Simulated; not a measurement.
# C: from a guess to a relaxed structure

Aim: relax a trial structure of C and see where it ends.

Program: an electronic-structure code. Level of theory: DFT PBE, scalar-relativistic, plane waves, PAW. These are calculated values, not measurements.

### 1 Starting point

Symmetry: Fmmm, No. 69, orthorhombic system. Conventional cell: a = 3.207 Å, b = 6.126 Å, c = 7.485 Å, α = 90.00°, β = 90.00°, γ = 90.00°. Around C (site symmetry m2m) lie 5 C at 1.55 to 1.56 Å. Around C (site symmetry 2) lie 5 C at 1.55 to 1.60 Å.

Coordinates:

```xyz
6
Lattice="0.0000 3.0630 3.7424 1.6033 0.0000 3.7424 1.6033 3.0630 0.0000" Properties=species:S:1:pos:R:3 pbc="T T T"
C     1.6033    5.3466    3.7424
C     1.6033    0.7794    3.7424
C     2.4050    4.5945    6.3930
C     2.4050    4.5945    4.8341
C     0.8017    1.5315    1.0917
C     0.8017    1.5315    2.6506
```

Recipe of the guess: 5-connected net of one element (Fmmm, No. 69). The dimensions are guesses.

### 2 Probe: one point on a coarse mesh

input.yaml

```yaml
crystal:
  lattice:
    - [0.0, 3.06301644, 3.74235281]
    - [1.60334313, 0.0, 3.74235281]
    - [1.60334313, 3.06301644, 0.0]
  atoms:
    - { symbol: C, position: [0.87276577, 0.12723423, 0.87276577] }
    - { symbol: C, position: [0.12723423, 0.87276577, 0.12723423] }
    - { symbol: C, position: [0.85413786, 0.85413786, 0.64586214] }
    - { symbol: C, position: [0.64586214, 0.64586214, 0.85413786] }
    - { symbol: C, position: [0.14586214, 0.14586214, 0.35413786] }
    - { symbol: C, position: [0.35413786, 0.35413786, 0.14586214] }
basis:
  ecutwfc: 420
kpoints:
  mp_grid: { grid: [6, 6, 6] }
hamiltonian:
  xc: pbe
scf:
  occupations: { method: gaussian, width: 0.1 }
  lower_state_search: "off"
output:
  forces: true
  stress: true
  eigenvalues: true
```

Command:

```bash
$ dft run input.yaml --threads 1 --pin off --max-ram 2560MiB --backend cpu --events-out ev --progress --plain --runs-dir out
```

Log (excerpt; [...] marks lines left out):

```text
Warning: RAYON_NUM_THREADS=1 ignored (pool sized by the plan → 1); use --threads N
[...]
Pseudopotentials: kind: paw
Pseudopotential: C, paw, valence charge 4, recommended cutoff 420 eV (normal), C.paw
Functional definition: PBE
[...]
Crystal: 6 atoms, lattice volume = 36.758 Å³
Basis set: ecut = 420 eV, 715 PW (Γ), exchange–correlation on 72×60×48 points (8 copies of the dense FFT grid, shifted against one another)
Bands: 18, of which v1, the nominal top of the filled ones, is band 12 counted from 1 (11 counted from 0)
Symmetry: 8 space group operations
Space group: Fmmm (ITA 69), of the structure as read, at distance tolerance 3.3e-5 Å
k-points: 46 of 216
[...]
--- Forces (eV/Å), atoms counted from 1 ---
  atom   1  C      0.00000000     7.31890883     0.00000000
  atom   2  C      0.00000000    -7.31890883    -0.00000000
  atom   3  C      0.00000000    -0.00000000     0.75336965
  atom   4  C      0.00000000    -0.00000000    -0.75336965
  atom   5  C      0.00000000     0.00000000    -0.75336965
  atom   6  C      0.00000000     0.00000000     0.75336965
[...]
--- Stress (GPa, compression-positive) ---
       92.770197       0.000000      -0.000000
        0.000000      42.893842       0.000000
       -0.000000       0.000000      11.110008
  P = ⅓ Tr σ = 48.9247 GPa (489.247 kbar)
--- Band table (eV; the first three rows and the last of 46) ---
  k-point 0: bands = ["-11.0358", "-2.9661", "-2.4152", "-0.5197", "0.4703", "2.7285", "2.8713", "5.5327", "6.3655", "8.2276", "8.8725", "13.3684", "15.2676", "16.1012", "17.2030", "19.0104", "20.6006", "21.9893"]
[...]
```

Run time: 1.7 s. Hardware: 1 thread of Arm Neoverse V2, shared host; peak memory 0.29 GiB.

Read-out: pressure 48.9 GPa, largest force 7.32 eV/Å, gap on this mesh none (metal). A cheap, loose relaxation comes first.

### 3 Spin check on a coarse mesh

input.yaml

```yaml
crystal:
  lattice:
    - [0.0, 3.06301644, 3.74235281]
    - [1.60334313, 0.0, 3.74235281]
    - [1.60334313, 3.06301644, 0.0]
  atoms:
    - { symbol: C, position: [0.87276577, 0.12723423, 0.87276577], spin: 1.0 }
    - { symbol: C, position: [0.12723423, 0.87276577, 0.12723423], spin: 1.0 }
    - { symbol: C, position: [0.85413786, 0.85413786, 0.64586214], spin: 1.0 }
    - { symbol: C, position: [0.64586214, 0.64586214, 0.85413786], spin: 1.0 }
    - { symbol: C, position: [0.14586214, 0.14586214, 0.35413786], spin: 1.0 }
    - { symbol: C, position: [0.35413786, 0.35413786, 0.14586214], spin: 1.0 }
basis:
  ecutwfc: 420
kpoints:
  mp_grid: { grid: [6, 6, 6] }
hamiltonian:
  xc: pbe
scf:
  occupations: { method: gaussian, width: 0.1 }
  lower_state_search: "off"
output:
  forces: true
  stress: true
  eigenvalues: true
  populations: true
magnetization:
  spin_polarized: true
```

Command:

```bash
$ dft run input.yaml --threads 1 --pin off --max-ram 2560MiB --backend cpu --events-out ev --progress --plain --runs-dir out
```

Log (excerpt; [...] marks lines left out):

```text
[...]
SCF converged after 14 iterations
Magnetization: 0.0000 μB (12.0000 up, 12.0000 down)
Absolute magnetization: 0.0000 μB (∫|ρ↑−ρ↓|, with the PAW one-centre terms)
Spin contamination: 0.0000 ħ² per cell (⟨S²⟩ above its minimum at these occupations)
[...]
--- Löwdin populations: 6 sites ---
  site symbol       q [e]    m [muB]
     0      C      3.8841    -0.0000
     1      C      3.8841    -0.0000
     2      C      4.0038     0.0000
     3      C      4.0038     0.0000
     4      C      4.0038     0.0000
     5      C      4.0038     0.0000
  spilling = 0.009030 (of n_electrons = 24.000000)
```

Wall time 6.5 s (1 thread of Arm Neoverse V2, shared host); peak memory 0.32 GiB.

Site by site:

```
atom  Löwdin electrons
  C1              3.88
  C2              3.88
  C3              4.00
  C4              4.00
  C5              4.00
  C6              4.00
```

The Löwdin counts miss 0.22 of the 24 electrons, which the atomic orbitals do not span, so they are no charges.

The same cell is solved with trial moments on C. The largest site moment that stays is 0.00 μB and the cell's total 0.00 μB. The workflow keeps spin only above 0.25 μB on a site, so the next run goes without spin.

(Continued in part 2 of 3.)
